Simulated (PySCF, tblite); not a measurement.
**C5H11BOSi2: geometry, infrared bands and NMR shifts**

What infrared bands and NMR shifts should C5H11BOSi2 (`COC1=CC=C([SiH3])[SiH2]B1`) show?

Programs: tblite 0.8.0 and PySCF 2.14.0, with density-fitted response routines of our own. Each step states its level of theory. These are calculated values for one molecule in the gas phase, unless marked as measured. Atoms are numbered from 0 throughout.

## (1) Starting geometry

20 atoms, charge 0, multiplicity 1; geometry from: force field or distance geometry start.

Bonds of the start (Å): C0–O1 1.42, O1–C2 1.40, C2–C3 1.28, C3–C4 1.43, C4–C5 1.31, C5–Si6 1.81, C5–Si7 1.86, Si7–B8 1.95, B8–C2 1.55, C0–H9 1.12, C0–H10 1.11, C0–H11 1.10, C3–H12 1.11, C4–H13 1.10, Si6–H14 1.48, Si6–H15 1.46, Si6–H16 1.48, Si7–H17 1.46, Si7–H18 1.45, B8–H19 1.19.

## (2) Geometry optimisation with GFN2-xTB

The job: settings as JSON, then the geometry in Å.

```
{"job": {"kind": "relax", "xc": "GFN2-xTB", "basis": "xTB"}, "charge": 0, "multiplicity": 1}
C      3.535300    -0.531300    -0.680100
O      2.718800     0.537000    -0.224600
C      1.329600     0.453800    -0.097300
C      0.782600    -0.704200    -0.199300
C     -0.618400    -0.993000    -0.092200
C     -1.592800    -0.142500     0.085100
Si    -3.294200    -0.755300     0.161200
Si    -1.334500     1.686000     0.297800
B      0.603500     1.810800     0.121600
H      4.586800    -0.155700    -0.646500
H      3.350100    -0.801700    -1.741500
H      3.486100    -1.392800     0.002000
H      1.461000    -1.567200    -0.342000
H     -0.911900    -2.052300    -0.203000
H     -4.224800     0.395900     0.239900
H     -3.643800    -1.507600    -1.038300
H     -3.514300    -1.597900     1.360400
H     -1.653100     2.040200     1.673100
H     -2.042900     2.470100    -0.699600
H      0.971800     2.818400    -0.389400
```

Started as:

```console
> OMP_NUM_THREADS=1 python probes_run.py task.json out
```

One launch serves the whole session: the jobs run in the order shown.

Output:

```text
step      E/eV     max force
  0    -679.29855    4.802
  1    -679.57370    2.992
  2    -679.73679    1.097
  3    -679.84788    0.959
  4    -679.90966    0.821
  5    -679.97070    0.504
  6    -679.99601    0.415
  7    -680.02571    0.453
  8    -680.04320    0.444
  9    -680.05618    0.287
 10    -680.06528    0.194
 11    -680.07245    0.225
 12    -680.07790    0.163
 13    -680.08152    0.115
 14    -680.08409    0.105
 15    -680.08658    0.130
 16    -680.08924    0.127
 17    -680.09179    0.114
 18    -680.09392    0.109
 19    -680.09574    0.107
 20    -680.09767    0.105
 21    -680.10007    0.125
 22    -680.10298    0.125
 23    -680.10613    0.129
 24    -680.10927    0.122
 25    -680.11220    0.118
 26    -680.11462    0.101
 27    -680.11627    0.086
 28    -680.11738    0.073
 29    -680.11830    0.075
 30    -680.11926    0.072
 31    -680.12025    0.079
 32    -680.12116    0.067
 33    -680.12194    0.079
 34    -680.12266    0.073
 35    -680.12340    0.063
 36    -680.12410    0.064
 37    -680.12467    0.053
 38    -680.12515    0.056
 39    -680.12563    0.062
 40    -680.12608    0.042
 41    -680.12642    0.039
 42    -680.12664    0.051
 43    -680.12682    0.034
 44    -680.12697    0.034
 45    -680.12711    0.031
 46    -680.12720    0.023
 47    -680.12731    0.024
 48    -680.12743    0.024
 49    -680.12755    0.023
 50    -680.12764    0.020
 51    -680.12770    0.019
 52    -680.12775    0.019
 53    -680.12783    0.026
 54    -680.12790    0.026
 55    -680.12796    0.016
 56    -680.12800    0.012
 57    -680.12803    0.011
 58    -680.12806    0.012
 59    -680.12810    0.013
 60    -680.12813    0.014
 61    -680.12817    0.015
 62    -680.12821    0.015
 63    -680.12827    0.019
 64    -680.12832    0.017
 65    -680.12837    0.014
 66    -680.12840    0.017
 67    -680.12844    0.014
 68    -680.12847    0.012
 69    -680.12850    0.013
 70    -680.12854    0.013
 71    -680.12857    0.013
 72    -680.12861    0.014
 73    -680.12865    0.016
 74    -680.12870    0.017
 75    -680.12874    0.017
 76    -680.12878    0.013
 77    -680.12880    0.012
 78    -680.12883    0.013
 79    -680.12885    0.014
 80    -680.12889    0.017
 81    -680.12895    0.019
 82    -680.12901    0.019
 83    -680.12907    0.020
 84    -680.12912    0.019
 85    -680.12917    0.015
 86    -680.12922    0.013
 87    -680.12926    0.013
 88    -680.12929    0.016
 89    -680.12934    0.019
 90    -680.12940    0.017
 91    -680.12944    0.015
 92    -680.12948    0.016
 93    -680.12950    0.015
 94    -680.12953    0.011
 95    -680.12957    0.015
 96    -680.12960    0.020
 97    -680.12964    0.019
 98    -680.12967    0.015
 99    -680.12970    0.015
100    -680.12973    0.013
101    -680.12975    0.014
102    -680.12978    0.015
103    -680.12981    0.013
104    -680.12985    0.012
105    -680.12987    0.009
```

The steps of the relaxation: (not every step is listed)

| step | energy from step 0 (eV) | largest force (eV/Å) |
| --- | --- | --- |
| 0 | 0.0000 | 4.8022 |
| 1 | -0.2752 | 2.9922 |
| 2 | -0.4382 | 1.0973 |
| 3 | -0.5493 | 0.9590 |
| 4 | -0.6111 | 0.8213 |
| 5 | -0.6721 | 0.5040 |
| 6 | -0.6975 | 0.4152 |
| 7 | -0.7272 | 0.4526 |
| 8 | -0.7446 | 0.4440 |
| 17 | -0.7932 | 0.1144 |
| 26 | -0.8161 | 0.1011 |
| 35 | -0.8248 | 0.0631 |
| 44 | -0.8284 | 0.0342 |
| 53 | -0.8293 | 0.0258 |
| 62 | -0.8297 | 0.0150 |
| 71 | -0.8300 | 0.0132 |
| 80 | -0.8303 | 0.0168 |
| 89 | -0.8308 | 0.0191 |
| 98 | -0.8311 | 0.0149 |
| 100 | -0.8312 | 0.0133 |
| 101 | -0.8312 | 0.0137 |
| 102 | -0.8312 | 0.0146 |
| 103 | -0.8313 | 0.0135 |
| 104 | -0.8313 | 0.0117 |
| 105 | -0.8313 | 0.0090 |

Close pairs (by a distance rule), those that changed most:

| bond | before (Å) | after (Å) | change (Å) |
| --- | --- | --- | --- |
| C2–C3 | 1.285 | 1.366 | +0.081 |
| C5–Si6 | 1.810 | 1.885 | +0.075 |
| C4–C5 | 1.305 | 1.350 | +0.045 |
| C5–Si7 | 1.859 | 1.895 | +0.037 |
| C0–H9 | 1.117 | 1.089 | -0.028 |
| Si7–H18 | 1.453 | 1.478 | +0.025 |
| C3–H12 | 1.107 | 1.084 | -0.023 |
| O1–C2 | 1.397 | 1.375 | -0.022 |

The final coordinates are the input of the step that follows.

## (3) Vibrational analysis with GFN2-xTB

The job: settings as JSON, then the geometry in Å.

```
{"job": {"kind": "ir", "xc": "GFN2-xTB", "basis": "xTB"}, "charge": 0, "multiplicity": 1}
C      3.553904    -0.510118    -0.642367
O      2.768284     0.624773    -0.380348
C      1.405749     0.510178    -0.232796
C      0.767732    -0.692663    -0.337309
C     -0.635176    -0.973512    -0.195737
C     -1.647187    -0.118036     0.062427
Si    -3.397995    -0.796508     0.233899
Si    -1.239363     1.722324     0.260678
B      0.688734     1.842277     0.051571
H      4.579974    -0.150064    -0.704423
H      3.280737    -0.981698    -1.592924
H      3.480443    -1.249279     0.163139
H      1.357313    -1.578044    -0.547207
H     -0.865028    -2.029755    -0.317139
H     -4.346924     0.314917     0.246889
H     -3.702505    -1.697087    -0.884807
H     -3.508297    -1.564150     1.480466
H     -1.818240     2.111785     1.562868
H     -2.068243     2.412531    -0.750382
H      1.340940     2.812809     0.110768
```

Output:

```text
mode    cm-1     km/mol
  1     -58.9      0.11
  2      59.4      0.03
  3      76.0      0.55
  4     140.3      5.02
  5     147.2      0.45
  6     215.5      0.18
  7     250.1      1.64
  8     257.6      0.14
  9     272.2      3.97
 10     322.1     19.91
 11     325.1      5.06
 12     370.8      1.63
 13     409.7      0.27
 14     453.6      9.01
 15     501.8      5.95
 16     520.2     38.91
 17     562.8     81.91
 18     609.5     73.83
 19     641.2     54.88
 20     681.7     22.82
 21     682.9      8.26
 22     738.9     26.64
 23     778.8    100.87
 24     782.9    178.56
 25     792.1    623.36
 26     797.6    238.28
 27     832.4     21.33
 28     840.0      5.87
 29     905.0      0.70
 30     962.7    157.27
 31     985.4     81.77
 32    1077.0     45.33
 33    1115.5      3.05
 34    1117.2     50.20
 35    1179.8      3.38
 36    1196.2    305.33
 37    1336.1      7.71
 38    1373.8     15.01
 39    1399.6      0.30
 40    1475.6      4.62
 41    1487.6      9.85
 42    1509.3    131.29
 43    1590.8      2.04
 44    2126.3    392.19
 45    2141.9    190.63
 46    2211.0    458.80
 47    2220.1    236.82
 48    2274.6    296.04
 49    2648.2    137.09
 50    2918.0     43.60
 51    2933.6     30.87
 52    2978.8     50.75
 53    3022.3     22.82
 54    3044.2     56.22
```

Which atoms move in the most intense modes:

| cm⁻¹ | km/mol | atoms |
| --- | --- | --- |
| 792 | 623.4 | H16 23 %, H15 22 %, H18 17 %, H17 17 % |
| 798 | 238.3 | H15 42 %, H16 37 % |
| 1196 | 305.3 | C2 39 %, O1 22 %, B8 12 % |
| 2126 | 392.2 | H18 76 %, H17 20 % |
| 2142 | 190.6 | H17 77 %, H18 20 % |
| 2211 | 458.8 | H16 49 %, H15 47 % |
| 2220 | 236.8 | H15 50 %, H16 48 % |
| 2275 | 296.0 | H14 97 % |

## (4) Nuclear shieldings: PBE0/pcSseg-1

Settings changed since step 3:

```diff
@@ -1,2 +1,2 @@
-{"job": {"kind": "ir", "xc": "GFN2-xTB", "basis": "xTB"}, "charge": 0, "multiplicity": 1}
+{"job": {"kind": "nmr", "xc": "PBE0", "basis": "pcSseg-1"}, "charge": 0, "multiplicity": 1}
 C      3.553904    -0.510118    -0.642367
```

With the program's defaults for keys left out, this is: GIAO PBE0/pcSseg-1 NMR shielding, non-relativistic, gas phase.

Output:

```text
coarse grid: 17672 points
cycle   1  E = -875.3551079937  dE =  1.032e+00  |g| = 5.351e-01  |ddm| = 4.188e+00
cycle   2  E = -875.2964434040  dE =  5.866e-02  |g| = 7.679e-01  |ddm| = 1.221e+00
cycle   3  E = -875.4137509276  dE = -1.173e-01  |g| = 1.380e-01  |ddm| = 7.841e-01
cycle   4  E = -875.4170119494  dE = -3.261e-03  |g| = 6.038e-02  |ddm| = 1.632e-01
cycle   5  E = -875.4179469376  dE = -9.350e-04  |g| = 1.860e-02  |ddm| = 8.269e-02
cycle   6  E = -875.4180416662  dE = -9.473e-05  |g| = 7.582e-03  |ddm| = 2.833e-02
cycle   7  E = -875.4180584766  dE = -1.681e-05  |g| = 2.137e-03  |ddm| = 1.029e-02
cycle   8  E = -875.4180595975  dE = -1.121e-06  |g| = 4.657e-04  |ddm| = 2.330e-03
final grid: 161400 points
cycle   9  E = -875.4803148762  dE = -3.056e-05  |g| = 1.211e-02  |ddm| = 4.025e-02
cycle  10  E = -875.4802626707  dE =  5.221e-05  |g| = 2.018e-02  |ddm| = 2.433e-02
cycle  11  E = -875.4803427083  dE = -8.004e-05  |g| = 2.921e-03  |ddm| = 1.737e-02
cycle  12  E = -875.4803450629  dE = -2.355e-06  |g| = 5.276e-04  |ddm| = 3.496e-03
cycle  13  E = -875.4803451272  dE = -6.430e-08  |g| = 1.820e-04  |ddm| = 6.006e-04
cycle  14  E = -875.4803451351  dE = -7.871e-09  |g| = 4.267e-05  |ddm| = 1.983e-04
cycle  15  E = -875.4803451354  dE = -3.465e-10  |g| = 2.437e-05  |ddm| = 6.122e-05
converged SCF energy = -875.4803451354

GIAO shielding tensors (ppm)
atom      isotropic    diamagn.    paramagn.     s11        s22        s33       span
  0 C      132.030     244.789    -112.759    104.008    117.203    174.879     70.871
  1 O      201.277     397.186    -195.909     98.113    220.867    284.851    186.738
  2 C        5.366     257.898    -252.532    -97.324      0.895    112.528    209.851
  3 C       57.452     259.458    -202.007    -31.728     41.981    162.101    193.829
  4 C       26.622     254.751    -228.129    -99.700     32.420    147.147    246.846
  5 C       36.803     265.476    -228.673    -66.952    -26.712    204.073    271.025
  6 Si     422.507     879.993    -457.486    379.693    415.158    472.670     92.977
  7 Si     432.782     883.843    -451.062    395.674    419.414    483.256     87.582
  8 B       10.952     196.283    -185.331    -96.446     -7.368    136.670    233.116
  9 H       27.365      26.634       0.731     23.189     26.319     32.588      9.399
 10 H       28.144      29.177      -1.033     25.031     25.873     33.530      8.499
 11 H       28.144      29.529      -1.385     25.024     25.914     33.495      8.471
 12 H       25.300      35.281      -9.981     22.479     22.888     30.532      8.053
 13 H       23.978      33.710      -9.732     20.646     21.971     29.318      8.672
 14 H       27.461      28.299      -0.837     23.768     27.027     31.590      7.822
 15 H       27.365      28.389      -1.024     24.014     25.954     32.127      8.112
 16 H       27.321      28.369      -1.048     24.164     25.588     32.212      8.048
 17 H       27.440      29.623      -2.184     23.683     26.248     32.388      8.705
 18 H       27.444      29.589      -2.145     23.745     26.143     32.444      8.699
 19 H       23.047      30.666      -7.619     14.876     25.798     28.468     13.592
```

Wall time 53 s (1 thread of AMD EPYC 7R43, shared host); peak memory 1 GiB.

Shifts follow as δ = σ(reference) − σ, with reference shieldings (ppm) from runs at the same level and on the same kind of geometry: ¹H TMS 31.72, ¹³C TMS 186.9, ²⁹Si TMS 349.2, ¹⁷O H2O 336.1, ¹¹B BF3·OEt2 100.1. The references are single molecules in the gas phase, so shifts against H2O, NH3, PH3, H3PO4 or CFCl3 are not on the usual liquid scales and can be off by tens of ppm. Atoms listed in one row are averaged.

| atoms | environment | σ (ppm) | δ (ppm) | δ scaled to CDCl3 |
| --- | --- | --- | --- | --- |
| C2 | alkene carbon bearing oxygen | 5.4 | 181.6 | 175.3 |
| C4 | alkene CH | 26.6 | 160.3 | 154.5 |
| C5 | fully substituted alkene carbon | 36.8 | 150.1 | 144.6 |
| C3 | β carbon of an enol-ether or enamine type C=C | 57.5 | 129.5 | 124.5 |
| C0 | methyl carbon bonded to O | 132.0 | 54.9 | 51.7 |
| H19 | hydrogen on a boron bonded to C, Si, in a 6-membered ring | 23.05 | 8.67 | – |
| H13 | hydrogen on an alkene CH | 23.98 | 7.74 | 7.40 |
| H12 | hydrogen on a β carbon of an enol-ether or enamine type C=C | 25.30 | 6.42 | 6.16 |
| H14, H15, H16 | hydrogen on a silicon bonded to C | 27.38 | 4.33 | – |
| H17, H18 | hydrogen on a silicon bonded to C, B, in a 6-membered ring | 27.44 | 4.28 | – |
| H9, H10, H11 | hydrogen on a methyl carbon bonded to O | 27.88 | 3.83 | 3.72 |
| O1 | ether oxygen | 201.3 | 134.8 | – |
| Si6 | silicon bonded to C, 3 H | 422.5 | -73.3 | – |
| Si7 | silicon bonded to C, B, 2 H, in a 6-membered ring | 432.8 | -83.6 | – |
| B8 | boron bonded to C, Si, H, in a 6-membered ring | 11.0 | 89.1 | – |

The scaled column applies a straight-line fit of computed shieldings to shifts measured in CDCl3 (root-mean-square error 0.16 ppm for H, 1.9 ppm for C).

The run also stored atomic charges by several schemes (e):

| atoms | Mulliken | IAO | Hirshfeld | ESP fit |
| --- | --- | --- | --- | --- |
| C0 | -0.04 | -0.21 | -0.03 | -0.10 |
| O1 | -0.49 | -0.32 | -0.10 | -0.34 |
| C2 | 0.10 | 0.09 | 0.01 | 0.27 |
| C3 | -0.20 | -0.17 | -0.05 | -0.18 |
| C4 | -0.05 | -0.12 | -0.04 | -0.26 |
| C5 | -0.67 | -0.52 | -0.18 | -0.16 |
| Si6 | 0.56 | 0.60 | 0.30 | 0.35 |
| Si7 | 0.55 | 0.58 | 0.25 | 0.20 |
| B8 | 0.02 | -0.14 | 0.06 | 0.10 |

Mayer bond orders: C0–O1 0.92, O1–C2 0.93, C2–C3 1.55, C3–C4 1.24, C4–C5 1.78, C5–Si6 0.88, C5–Si7 0.84, Si7–B8 0.96, B8–C2 1.06.

Ring of atoms C2, C3, C4, C5, Si7, B8: NICS(0) 3.5, NICS(1) -0.5, NICS(1)zz 3.2 ppm (means of both faces).

## (5) What came out

| quantity | value |
| --- | --- |
| strongest single infrared mode (GFN2-xTB) | 792 cm⁻¹, 623 km/mol |
| zero-point energy (GFN2-xTB) | 86.2 kcal/mol |
| ¹³C shifts against TMS (PBE0/pcSseg-1) | 181.6, 160.3, 150.1, 129.5, 54.9 ppm |
| ¹H shifts against TMS (PBE0/pcSseg-1, means over atoms taken as alike) | 8.67, 7.74, 6.42, 4.33, 4.28, 3.83 ppm |
| ¹⁷O shifts against H2O (PBE0/pcSseg-1) | 134.8 ppm |
| ²⁹Si shifts against TMS (PBE0/pcSseg-1) | -73.3, -83.6 ppm |
| ¹¹B shifts against BF3·OEt2 (PBE0/pcSseg-1) | 89.1 ppm |

What this shows: Over 105 steps the energy fell by 0.831 eV; of the close pairs, C2–C3 changed most, 1.285 to 1.366 Å. The lowest mode is imaginary (59i cm⁻¹), so the xTB geometry is not a minimum. The strongest single mode, at 792 cm⁻¹, is spread over several atoms, H16, H15, H18, H17 among them. GFN2-xTB is a fitted tight-binding method: band positions and strengths are rough. Its intensities can rank the bands wrongly. At PBE0/pcSseg-1: Shielding is most anisotropic at C5 (span 271 ppm, paramagnetic term -229 ppm).
